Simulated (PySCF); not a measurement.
**C₄H₁₁NSi: NMR shifts, electronic excitations and K edges in gas and solvents**

Aim: compute the NMR shifts, electronic excitations and K edges of C₄H₁₁NSi (`[SiH3]N1CCCC1`), and see what a dielectric continuum does where one was used.

Programs: PySCF 2.14.0, with density-fitted response routines of our own. Each step states its level of theory. These are calculated values for one molecule, in the gas phase or a continuum, unless marked as measured. Atoms count from 0, in the outputs and in this text.

## 1. The molecule as given

17 atoms, charge 0, multiplicity 1; geometry from: GFN2-xTB.

Bonds of the start (Å): Si0–N1 1.71, N1–C2 1.44, C2–C3 1.52, C3–C4 1.53, C4–C5 1.54, C5–N1 1.45, Si0–H6 1.46, Si0–H7 1.46, Si0–H8 1.48, C2–H9 1.10, C2–H10 1.09, C3–H11 1.09, C3–H12 1.09, C4–H13 1.09, C4–H14 1.09, C5–H15 1.10, C5–H16 1.09.

## 2. Optimising the geometry at PBE0-D3(BJ)/def2-SVP

What the job is given:

```
{"job": {"xc": "PBE0", "basis": "def2-SVP", "d3": "d3bj", "grid": 1, "kind": "geom"}, "charge": 0, "multiplicity": 1}
Si     2.359005     0.081844     0.104752
N      0.654559     0.041276    -0.018888
C     -0.229829     1.136185     0.304021
C     -1.540610     0.737029    -0.365079
C     -1.593101    -0.762464    -0.074716
C     -0.116801    -1.187205    -0.085095
H      2.745965     1.439395    -0.276003
H      2.855543    -0.938060    -0.820917
H      2.888669    -0.211948     1.450529
H     -0.377714     1.232126     1.390932
H      0.180923     2.074363    -0.070312
H     -1.472852     0.911670    -1.439180
H     -2.399880     1.275493     0.029821
H     -2.183041    -1.310134    -0.807351
H     -2.025922    -0.933298     0.911922
H      0.103723    -1.851537     0.759133
H      0.144366    -1.722706    -1.003481
```

Standard output:

```text
step   0  E = -502.67999322  max force = 0.013144
step   1  E = -502.68291496  max force = 0.003365
step   2  E = -502.68299157  max force = 0.000845
step   3  E = -502.68300610  max force = 0.000662
step   4  E = -502.68301682  max force = 0.000761
step   5  E = -502.68304905  max force = 0.001124
step   6  E = -502.68309476  max force = 0.001086
step   7  E = -502.68312067  max force = 0.000478
step   8  E = -502.68313088  max force = 0.000380
optimisation converged
```

Run time: 2.3 min. Hardware: 1 thread, shared host.

Relaxation path:

```tsv
step	energy from step 0 (eV)	largest force component (eV/Å)
0	0.0000	0.6759
1	-0.0795	0.1730
2	-0.0816	0.0435
3	-0.0820	0.0340
4	-0.0823	0.0391
5	-0.0832	0.0578
6	-0.0844	0.0558
7	-0.0851	0.0246
8	-0.0854	0.0195
```

Distances of close pairs at the start and the end, largest changes first:

```tsv
bond	before (Å)	after (Å)	change (Å)
Si0–H6	1.462	1.496	+0.034
Si0–H7	1.464	1.497	+0.033
Si0–H8	1.476	1.503	+0.028
Si0–N1	1.709	1.728	+0.019
C2–H10	1.090	1.103	+0.012
C3–H11	1.090	1.102	+0.012
C5–H16	1.095	1.107	+0.012
C3–H12	1.088	1.100	+0.012
```

The end geometry stands in the next job.

```tsv
at the end point	value
point group (found at 0.08 Å tolerance)	C1
rotational constants (GHz, main isotopes)	6.320, 1.893, 1.565
dipole moment (D)	1.36
```

## 3. Shielding tensors: PBE0/pcSseg-1 in acetonitrile

What the job is given:

```
{"job": {"kind": "nmr", "xc": "PBE0", "basis": "pcSseg-1", "solvent": "acetonitrile", "pop": true}, "charge": 0, "multiplicity": 1}
Si     2.434120     0.056257     0.206765
N      0.707100     0.034154     0.155057
C     -0.150313     1.179822     0.403451
C     -1.456377     0.789916    -0.277038
C     -1.542936    -0.699842     0.040175
C     -0.086287    -1.174776    -0.041668
H      2.896027     1.422309    -0.191036
H      2.949218    -0.975839    -0.747186
H      3.040358    -0.247304     1.548604
H     -0.326002     1.357973     1.485762
H      0.291103     2.103523    -0.006658
H     -1.367485     0.947184    -1.364499
H     -2.322872     1.364652     0.081946
H     -2.207143    -1.256968    -0.636364
H     -1.926466    -0.837989     1.064151
H      0.116640    -1.950372     0.720383
H      0.134597    -1.632147    -1.024837
```

Level: GIAO PBE0/pcSseg-1 NMR shielding, non-relativistic, IEF-PCM acetonitrile.

Standard output:

```text
coarse grid: 13856 points
cycle   1  E = -502.8094312305  dE =  4.957e-01  |g| = 3.522e-01  |ddm| = 3.565e+00
cycle   2  E = -502.7909751846  dE =  1.846e-02  |g| = 4.626e-01  |ddm| = 8.058e-01
cycle   3  E = -502.8405989805  dE = -4.962e-02  |g| = 5.694e-02  |ddm| = 4.927e-01
cycle   4  E = -502.8411236528  dE = -5.247e-04  |g| = 2.466e-02  |ddm| = 6.169e-02
cycle   5  E = -502.8412560221  dE = -1.324e-04  |g| = 5.736e-03  |ddm| = 2.404e-02
cycle   6  E = -502.8412628318  dE = -6.810e-06  |g| = 5.621e-04  |ddm| = 5.280e-03
final grid: 126848 points
cycle   7  E = -502.8756348638  dE = -2.658e-05  |g| = 7.669e-03  |ddm| = 2.549e-02
cycle   8  E = -502.8756242725  dE =  1.059e-05  |g| = 1.021e-02  |ddm| = 1.653e-02
cycle   9  E = -502.8756499944  dE = -2.572e-05  |g| = 8.799e-04  |ddm| = 9.523e-03
cycle  10  E = -502.8756501346  dE = -1.402e-07  |g| = 2.715e-04  |ddm| = 8.312e-04
cycle  11  E = -502.8756501491  dE = -1.454e-08  |g| = 3.464e-05  |ddm| = 2.434e-04
cycle  12  E = -502.8756501494  dE = -2.431e-10  |g| = 9.242e-06  |ddm| = 5.305e-05
converged SCF energy = -502.8756501494

GIAO shielding tensors (ppm)
atom      isotropic    diamagn.    paramagn.     s11        s22        s33       span
  0 Si     407.247     879.588    -472.341    362.928    370.365    488.448    125.519
  1 N      241.844     328.586     -86.743    173.738    268.692    283.102    109.363
  2 C      131.151     243.271    -112.120    101.613    128.228    163.612     61.999
  3 C      154.188     248.270     -94.082    134.822    160.256    167.485     32.663
  4 C      154.438     249.559     -95.121    128.020    165.084    170.209     42.188
  5 C      134.852     242.812    -107.960    105.021    129.395    170.140     65.118
  6 H       26.605      28.983      -2.378     23.113     25.066     31.637      8.523
  7 H       26.641      28.930      -2.289     23.253     24.860     31.811      8.558
  8 H       26.678      28.399      -1.721     22.982     24.360     32.691      9.710
  9 H       28.401      29.641      -1.240     22.926     26.592     35.685     12.759
 10 H       28.178      29.896      -1.718     23.446     27.117     33.970     10.524
 11 H       29.740      30.304      -0.565     25.282     27.272     36.665     11.383
 12 H       29.551      29.016       0.535     25.254     26.473     36.927     11.673
 13 H       29.326      29.211       0.115     24.980     26.447     36.550     11.570
 14 H       29.556      30.163      -0.606     24.683     27.421     36.565     11.881
 15 H       28.238      29.383      -1.145     23.127     27.016     34.571     11.444
 16 H       28.294      30.128      -1.835     22.971     26.741     35.168     12.197
```

Run time: 36 s. Hardware: 1 thread, shared host.

The references, computed at this level on geometries of the same kind, shield at (ppm): ¹H TMS 31.24, ¹³C TMS 185.5, ²⁹Si TMS 351.8, ¹⁵N NH3 268.5. Their shielding less the atom's gives the shift. The references are single molecules in the same continuum, so shifts against H2O, NH3, PH3, H3PO4 or CFCl3 are not on the usual liquid scales and can be off by tens of ppm. Atoms listed in one row are averaged.

```tsv
atoms	environment	σ (ppm)	δ (ppm)
C2, C5	sp3 CH2 bonded to N	133.0	52.5
C3, C4	sp3 CH2 in a ring	154.3	31.2
H6, H7, H8	hydrogen on a silicon bonded to N	26.64	4.60
H9, H10, H15, H16	hydrogen on an sp3 CH2 bonded to N	28.28	2.96
H11, H12, H13, H14	hydrogen on an sp3 CH2 in a ring	29.54	1.70
Si0	silicon bonded to N, 3 H	407.2	-55.5
N1	nitrogen bonded to 2 C, Si, in a 5-membered ring	241.8	26.7
```

Charges from the same density, by scheme (e):

```tsv
atoms	Mulliken	IAO	Hirshfeld	ESP fit
Si0	0.65	0.72	0.33	0.39
N1	-0.86	-0.53	-0.18	-0.28
C2, C5	0.06	-0.15	-0.02	0.03
C3, C4	-0.27	-0.26	-0.07	-0.09
```

Mayer bond orders: Si0–N1 0.99, N1–C2 0.92, C2–C3 1.02, C3–C4 1.04, C4–C5 1.02, C5–N1 0.90.

Ring of atoms N1, C2, C3, C4, C5: NICS(0) -7.7, NICS(1) -3.7, NICS(1)zz -5.5 ppm (means of both faces).

## 4. Nuclear shieldings: PBE0/pcSseg-1 in tetrahydrofuran

The job, as its differences from that of step 3:

```diff
@@ -1,2 +1,2 @@
-{"job": {"kind": "nmr", "xc": "PBE0", "basis": "pcSseg-1", "solvent": "acetonitrile", "pop": true}, "charge": 0, "multiplicity": 1}
+{"job": {"kind": "nmr", "xc": "PBE0", "basis": "pcSseg-1", "solvent": "tetrahydrofuran", "pop": false}, "charge": 0, "multiplicity": 1}
 Si     2.434120     0.056257     0.206765
```

Level: GIAO PBE0/pcSseg-1 NMR shielding, non-relativistic, IEF-PCM tetrahydrofuran.

Standard output:

```text
coarse grid: 13856 points
cycle   1  E = -502.8089637300  dE =  4.961e-01  |g| = 3.533e-01  |ddm| = 3.565e+00
cycle   2  E = -502.7896031911  dE =  1.936e-02  |g| = 4.675e-01  |ddm| = 8.133e-01
cycle   3  E = -502.8403205658  dE = -5.072e-02  |g| = 5.740e-02  |ddm| = 5.010e-01
cycle   4  E = -502.8408543643  dE = -5.338e-04  |g| = 2.476e-02  |ddm| = 6.229e-02
cycle   5  E = -502.8409877656  dE = -1.334e-04  |g| = 5.864e-03  |ddm| = 2.442e-02
cycle   6  E = -502.8409948744  dE = -7.109e-06  |g| = 5.826e-04  |ddm| = 5.350e-03
final grid: 126848 points
cycle   7  E = -502.8753691460  dE = -2.645e-05  |g| = 7.716e-03  |ddm| = 2.550e-02
cycle   8  E = -502.8753580225  dE =  1.112e-05  |g| = 1.035e-02  |ddm| = 1.674e-02
cycle   9  E = -502.8753844339  dE = -2.641e-05  |g| = 8.921e-04  |ddm| = 9.713e-03
cycle  10  E = -502.8753845784  dE = -1.445e-07  |g| = 2.734e-04  |ddm| = 8.441e-04
cycle  11  E = -502.8753845931  dE = -1.475e-08  |g| = 3.465e-05  |ddm| = 2.454e-04
cycle  12  E = -502.8753845934  dE = -2.406e-10  |g| = 9.528e-06  |ddm| = 5.241e-05
converged SCF energy = -502.8753845934

GIAO shielding tensors (ppm)
atom      isotropic    diamagn.    paramagn.     s11        s22        s33       span
  0 Si     407.180     879.587    -472.407    362.824    370.419    488.296    125.472
  1 N      241.759     328.566     -86.807    173.623    268.586    283.069    109.446
  2 C      131.103     243.247    -112.144    101.640    128.108    163.560     61.920
  3 C      154.142     248.220     -94.078    134.766    160.195    167.464     32.698
  4 C      154.367     249.531     -95.164    127.990    164.989    170.123     42.133
  5 C      134.816     242.777    -107.961    105.078    129.292    170.078     65.000
  6 H       26.605      28.971      -2.366     23.111     25.067     31.637      8.526
  7 H       26.636      28.912      -2.277     23.245     24.855     31.806      8.561
  8 H       26.664      28.371      -1.707     22.970     24.348     32.675      9.705
  9 H       28.406      29.649      -1.242     22.938     26.595     35.686     12.748
 10 H       28.190      29.907      -1.717     23.467     27.129     33.974     10.507
 11 H       29.736      30.297      -0.562     25.284     27.268     36.655     11.371
 12 H       29.574      29.040       0.534     25.281     26.503     36.937     11.656
 13 H       29.341      29.231       0.110     25.003     26.468     36.553     11.549
 14 H       29.571      30.178      -0.608     24.702     27.442     36.568     11.866
 15 H       28.252      29.396      -1.145     23.147     27.029     34.579     11.433
 16 H       28.295      30.129      -1.834     22.980     26.740     35.164     12.184
```

It took 36 s on 1 thread, shared host.

This run: δ C2 52.3, C3 31.0, Si0 -55.4, N1 26.3, H6 4.61, H9 2.96 ppm (means over like atoms).

## 5. Ultraviolet spectrum: CAM-B3LYP/def2-SVPD

The job, as its differences from that of step 4:

```diff
@@ -1,2 +1,2 @@
-{"job": {"kind": "nmr", "xc": "PBE0", "basis": "pcSseg-1", "solvent": "tetrahydrofuran", "pop": false}, "charge": 0, "multiplicity": 1}
+{"job": {"kind": "uv", "xc": "CAM-B3LYP", "basis": "def2-SVPD", "dynamic": true, "nstates": 6, "ntriplets": 0}, "charge": 0, "multiplicity": 1}
 Si     2.434120     0.056257     0.206765
```

Method: TDDFT CAM-B3LYP/def2-SVPD, vertical, gas phase, core orbitals frozen in the response.

Standard output:

```text
coarse grid: 13856 points
cycle   1  E = -502.8394992313  dE =  6.121e-01  |g| = 3.265e-01  |ddm| = 6.142e+00
cycle   2  E = -502.8423550193  dE = -2.856e-03  |g| = 3.378e-01  |ddm| = 9.079e-01
cycle   3  E = -502.8670421846  dE = -2.469e-02  |g| = 5.172e-02  |ddm| = 4.744e-01
cycle   4  E = -502.8675961164  dE = -5.539e-04  |g| = 1.838e-02  |ddm| = 1.074e-01
cycle   5  E = -502.8676774957  dE = -8.138e-05  |g| = 4.174e-03  |ddm| = 3.819e-02
cycle   6  E = -502.8676816847  dE = -4.189e-06  |g| = 5.238e-04  |ddm| = 9.491e-03
final grid: 126848 points
cycle   7  E = -502.9444911914  dE = -3.009e-05  |g| = 3.365e-03  |ddm| = 7.824e-02
cycle   8  E = -502.9444910114  dE =  1.799e-07  |g| = 3.598e-03  |ddm| = 1.232e-02
cycle   9  E = -502.9444942001  dE = -3.189e-06  |g| = 3.339e-04  |ddm| = 5.160e-03
cycle  10  E = -502.9444942162  dE = -1.606e-08  |g| = 2.047e-04  |ddm| = 7.291e-04
cycle  11  E = -502.9444942249  dE = -8.730e-09  |g| = 2.627e-05  |ddm| = 3.538e-04
cycle  12  E = -502.9444942251  dE = -1.900e-10  |g| = 3.684e-06  |ddm| = 6.939e-05
converged SCF energy = -502.9444942251

Static polarisability (au): isotropic 81.339, principal 71.018 80.646 92.354

Singlet excitations
state   eV       nm        f      main configurations
  1   5.6047    221.2   0.00956   H->L 0.84, H->L+2 0.10
  2   6.4143    193.3   0.02167   H->L+2 0.61, H->L+1 0.17, H->L 0.09
  3   6.4844    191.2   0.01090   H->L+5 0.45, H->L+4 0.24, H->L+3 0.23
  4   6.6502    186.4   0.01735   H->L+1 0.62, H->L+2 0.10, H->L+4 0.10
  5   6.7908    182.6   0.04139   H->L+4 0.55, H->L+5 0.13, H->L+1 0.13
  6   7.0046    177.0   0.00334   H->L+3 0.66, H->L+5 0.25
```

Wall time 70 s (1 thread, shared host).

The orbitals next to the gap, with their largest atomic shares:

```tsv
orbital	eV	atoms
HOMO−3	-10.83	Si0 34 %, H8 22 %, H7 17 %
HOMO−2	-10.73	Si0 22 %, H6 17 %, C4 11 %
HOMO−1	-10.62	C3 14 %, C4 14 %, Si0 13 %
HOMO	-7.50	N1 52 %, C2 9 %, C5 9 %
LUMO	1.19	Si0 24 %, C5 9 %, C2 8 %
LUMO+1	1.69	Si0 44 %, H8 12 %, H6 10 %
LUMO+2	1.88	Si0 26 %, C3 8 %, H8 7 %
```

With each of the 6 states as a Gaussian band of 0.4 eV half-width at 1/e, the curve within the window shown has maxima at 186 nm (ε 3,200) L/(mol cm). Beyond the last state computed it falls off for lack of states. The curve at chosen wavelengths:

```csv
nm,ε (L/mol/cm)
170,460
173,938
176,1593
179,2301
182,2886
186,3235
189,3127
192,2766
195,2261
198,1724
201,1244
204,872
207,626
211,463
214,423
217,415
220,412
223,396
226,363
229,315
232,259
236,184
239,135
242,94
245,63
248,41
```

Further results of this job:

```tsv
property	computed
dipole moment (D)	1.35
polarisability (Å³)	12.05
HOMO–LUMO gap (eV)	8.70
−ε(HOMO) (eV)	7.50
C6 with itself (au)	2689
```

(Continued in part 2 of 2.)
